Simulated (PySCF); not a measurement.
# C₄H₃IO: NMR shieldings, spin-spin couplings, relativistic core levels, part 2 of 2

PySCF 2.14.0. Atoms count from 0.

## 7. NMR shieldings: PBE0/pcJ-1 I:dyall-v2z, non-relativistic

The job: settings as JSON, then the geometry in Å.

```
{"job": {"kind": "hnmr", "xc": "PBE0", "basis": {"default": "pcJ-1", "I": "dyall-v2z"}, "rel": "nr"}, "charge": 0, "multiplicity": 1}
I      2.673572     0.239298    -0.104127
C      0.643373    -0.156421     0.022019
C     -0.415552     0.803023     0.096141
C     -1.558686     0.065702     0.164970
O     -1.278630    -1.252344     0.135950
C      0.058048    -1.388901     0.048756
H     -0.326719     1.886454     0.098695
H     -2.610131     0.332819     0.235019
H      0.452217    -2.400532     0.014853
```

With the program's defaults for keys left out, this is: PBE0/pcJ-1 I:dyall-v2z GIAO NMR shielding, non-relativistic, Gaussian nuclei, gas phase.

The log of the run:

```text
non-relativistic SCF
coarse grid: 41344 points
cycle   1  E = -7149.0625391635  dE = -2.440e+02  |g| = 8.525e+00  |ddm| = 3.888e+00
cycle   2  E = -7149.1556365542  dE = -9.310e-02  |g| = 2.373e+00  |ddm| = 1.169e+00
cycle   3  E = -7149.2129617918  dE = -5.733e-02  |g| = 1.080e+00  |ddm| = 1.273e+00
cycle   4  E = -7149.2907688567  dE = -7.781e-02  |g| = 3.627e-01  |ddm| = 7.921e-01
cycle   5  E = -7149.3126986097  dE = -2.193e-02  |g| = 8.928e-02  |ddm| = 2.636e-01
cycle   6  E = -7149.3138826155  dE = -1.184e-03  |g| = 2.776e-02  |ddm| = 8.471e-02
cycle   7  E = -7149.3140727748  dE = -1.902e-04  |g| = 6.442e-03  |ddm| = 2.931e-02
cycle   8  E = -7149.3140812181  dE = -8.443e-06  |g| = 1.980e-03  |ddm| = 7.455e-03
final grid: 86200 points
cycle   9  E = -7149.3142881173  dE =  8.958e-07  |g| = 2.770e-03  |ddm| = 4.062e-03
cycle  10  E = -7149.3142854964  dE =  2.621e-06  |g| = 4.239e-03  |ddm| = 5.850e-03
cycle  11  E = -7149.3142899146  dE = -4.418e-06  |g| = 5.767e-04  |ddm| = 3.788e-03
cycle  12  E = -7149.3142899936  dE = -7.903e-08  |g| = 1.030e-04  |ddm| = 5.486e-04
cycle  13  E = -7149.3142899950  dE = -1.382e-09  |g| = 5.739e-05  |ddm| = 1.164e-04
converged SCF energy = -7149.3142899950
check of the scalar solution
cycle   1  E = -7149.3142899950  dE = -7.149e+03  |FDS-SDF| = 5.739e-05
cycle   2  E = -7149.3142899943  dE =  6.403e-10  |FDS-SDF| = 8.224e-05
converged, E = -7149.3142899943

Field gradients (au) and densities at the nuclei (bohr^-3)
atom        Vxx        Vyy        Vzz        centre      nuclear mean
  0 I     -5.4458    -5.5080    10.9538     104143.376     103767.121
  1 C     -0.0090    -0.2094     0.2184        125.280        125.278
  2 C     -0.0186    -0.1280     0.1466        125.275        125.273
  3 C     -0.0032    -0.3019     0.3051        125.299        125.297
  4 O     -0.7054    -0.7108     1.4161        308.467        308.454
  5 C     -0.0294    -0.2759     0.3053        125.298        125.295
  6 H     -0.1419    -0.1666     0.3085          0.466          0.466
  7 H     -0.1334    -0.1700     0.3034          0.469          0.469
  8 H     -0.1330    -0.1710     0.3040          0.468          0.468

Core orbital energies (eV)
atom   shell        mean    spread
  0 I  1s       -31741.946   0.000
  0 I  2s        -4806.427   0.000
  0 I  3s         -977.882   0.000
  0 I  4s         -174.248   0.000
  0 I  5s          -18.540   0.000
  0 I  2p        -4514.186   0.056
  0 I  3p         -854.546   0.161
  0 I  4p         -130.507   0.411
  0 I  3d         -626.025   0.151
  0 I  4d          -55.616   0.491

Shielding tensors (ppm)
atom      isotropic    diamagn.    paramagn.     s11        s22        s33       span
  0 I      3852.60     5504.27    -1651.67    2880.38    3350.75    5326.66    2446.28
  1 C        76.68      256.18     -179.50      -5.78      94.93     140.91     146.69
  2 C        60.01      252.80     -192.79     -27.93      66.30     141.66     169.59
  3 C        36.60      254.79     -218.19     -43.50      44.74     108.57     152.07
  4 O        15.27      396.41     -381.13    -146.66     -55.65     248.12     394.78
  5 C        33.75      253.10     -219.35     -51.32      53.87      98.69     150.01
  6 H        24.76       29.86       -5.09      21.30      24.21      28.77       7.47
  7 H        23.87       28.86       -4.99      20.74      24.46      26.42       5.69
  8 H        23.98       29.21       -5.23      19.54      23.92      28.47       8.93
```

Wall time 48 s (1 thread of AMD EPYC 7R13, shared host); peak memory 1.3 GiB.

## 8. Spin-spin couplings: PBE0/pcJ-1 I:dyall-v2z, non-relativistic

The job, as its differences from that of step 7:

```diff
@@ -1,2 +1,2 @@
-{"job": {"kind": "hnmr", "xc": "PBE0", "basis": {"default": "pcJ-1", "I": "dyall-v2z"}, "rel": "nr"}, "charge": 0, "multiplicity": 1}
+{"job": {"kind": "hj", "xc": "PBE0", "basis": {"default": "pcJ-1", "I": "dyall-v2z"}, "rel": "nr", "atoms": [0]}, "charge": 0, "multiplicity": 1}
 I      2.673572     0.239298    -0.104127
```

With the program's defaults for keys left out, this is: PBE0/pcJ-1 I:dyall-v2z indirect spin-spin coupling, non-relativistic, Gaussian nuclei, gas phase.

The log of the run:

```text
non-relativistic SCF
coarse grid: 41344 points
cycle   1  E = -7149.0625391635  dE = -2.440e+02  |g| = 8.525e+00  |ddm| = 3.888e+00
cycle   2  E = -7149.1556365542  dE = -9.310e-02  |g| = 2.373e+00  |ddm| = 1.169e+00
cycle   3  E = -7149.2129617918  dE = -5.733e-02  |g| = 1.080e+00  |ddm| = 1.273e+00
cycle   4  E = -7149.2907688567  dE = -7.781e-02  |g| = 3.627e-01  |ddm| = 7.921e-01
cycle   5  E = -7149.3126986097  dE = -2.193e-02  |g| = 8.928e-02  |ddm| = 2.636e-01
cycle   6  E = -7149.3138826155  dE = -1.184e-03  |g| = 2.776e-02  |ddm| = 8.471e-02
cycle   7  E = -7149.3140727748  dE = -1.902e-04  |g| = 6.442e-03  |ddm| = 2.931e-02
cycle   8  E = -7149.3140812181  dE = -8.443e-06  |g| = 1.980e-03  |ddm| = 7.455e-03
final grid: 86200 points
cycle   9  E = -7149.3142881173  dE =  8.958e-07  |g| = 2.770e-03  |ddm| = 4.062e-03
cycle  10  E = -7149.3142854964  dE =  2.621e-06  |g| = 4.239e-03  |ddm| = 5.850e-03
cycle  11  E = -7149.3142899146  dE = -4.418e-06  |g| = 5.767e-04  |ddm| = 3.788e-03
cycle  12  E = -7149.3142899936  dE = -7.903e-08  |g| = 1.030e-04  |ddm| = 5.486e-04
cycle  13  E = -7149.3142899950  dE = -1.382e-09  |g| = 5.739e-05  |ddm| = 1.164e-04
converged SCF energy = -7149.3142899950
two-component SCF
cycle   1  E = -7149.3142899950  dE = -7.149e+03  |FDS-SDF| = 5.739e-05
cycle   2  E = -7149.3142899943  dE =  6.658e-10  |FDS-SDF| = 8.224e-05
converged, E = -7149.3142899943

Indirect spin-spin couplings
  i        j     bonds      J/Hz   K/1e19 T2/J   anisotropy/Hz
  0 127I    1  13C    1     -179.29     -294.58       250.8
  0 127I    2  13C    2        1.27        2.09        46.0
  0 127I    3  13C    3       -0.48       -0.78        23.1
  0 127I    4  17O    3       15.06      -45.89        32.4
  0 127I    5  13C    2        1.30        2.14        74.7
  0 127I    6   1H    3        0.48        0.20         9.4
  0 127I    7   1H    4       -0.02       -0.01         6.2
  0 127I    8   1H    3        0.59        0.24         7.3
```

Wall time 1.9 min (1 thread of AMD EPYC 7R13, shared host); peak memory 1.1 GiB.

## 9. Shieldings side by side

```
                                             run      I0     C1    O4    C3    C5    C2    H6     time
      step 3, PBE0/pcJ-1 I:dyall-v2z, spin–orbit  5122.8  116.6  18.1  37.8  34.0  59.9  24.6  3.1 min
       step 6, PBE0/pcJ-1 I:dyall-v2z, spin-free  3806.5   72.0  16.1  36.8  34.4  60.4  24.8     58 s
step 7, PBE0/pcJ-1 I:dyall-v2z, non-relativistic  3852.6   76.7  15.3  36.6  33.7  60.0  24.8     48 s
```

## 10. Summary of results

This closing draws on all 2 parts.

```
                                                                    quantity                                                        value
                                                                 point group                                                           Cs
                                        rotational constants (main isotopes)                                         9.39, 0.95, 0.86 GHz
energy from spin-orbit coupling (step 3, PBE0/pcJ-1 I:dyall-v2z, spin–orbit)                                                   -1.2352 Eh
                     shieldings (step 3, PBE0/pcJ-1 I:dyall-v2z, spin–orbit)  I0 5122.8, C1 116.6, C2 59.9, C3 37.8, O4 18.1, C5 34.0 ppm
energy from spin-orbit coupling (step 4, PBE0/pcJ-1 I:dyall-v2z, spin–orbit)                                                   -1.2352 Eh
       largest reduced coupling (step 4, PBE0/pcJ-1 I:dyall-v2z, spin–orbit)                     I0–C1: J = -232.3 Hz, K = -382·10¹⁹ T²/J
        I0 3d5/2 binding energy (step 5, PBE0/pcJ-1 I:dyall-v2z, spin–orbit)                                     624.1 eV, 3d3/2 635.8 eV
energy from spin-orbit coupling (step 5, PBE0/pcJ-1 I:dyall-v2z, spin–orbit)                                                   -1.2352 Eh
                      shieldings (step 6, PBE0/pcJ-1 I:dyall-v2z, spin-free)   I0 3806.5, C1 72.0, C2 60.4, C3 36.8, O4 16.1, C5 34.4 ppm
               shieldings (step 7, PBE0/pcJ-1 I:dyall-v2z, non-relativistic)   I0 3852.6, C1 76.7, C2 60.0, C3 36.6, O4 15.3, C5 33.7 ppm
 largest reduced coupling (step 8, PBE0/pcJ-1 I:dyall-v2z, non-relativistic)                     I0–C1: J = -179.3 Hz, K = -295·10¹⁹ T²/J
```

In words: The start of the PBE0/def2-SVP relaxation was shaken at random by about 0.01 Å, so part of the energy gained, and of the first lengths quoted, undoes that. The optimisation took 6 steps and gained 0.126 eV; among the close pairs (by a distance rule), C2–C3 changed most, from 1.312 to 1.362 Å. In step 3, I0 has the widest tensor, 2021 ppm. Couplings to heavy atoms from non-relativistic runs lack large relativistic terms. I0 moves most between the runs, by 1316 ppm; the labels say what changes from run to run.
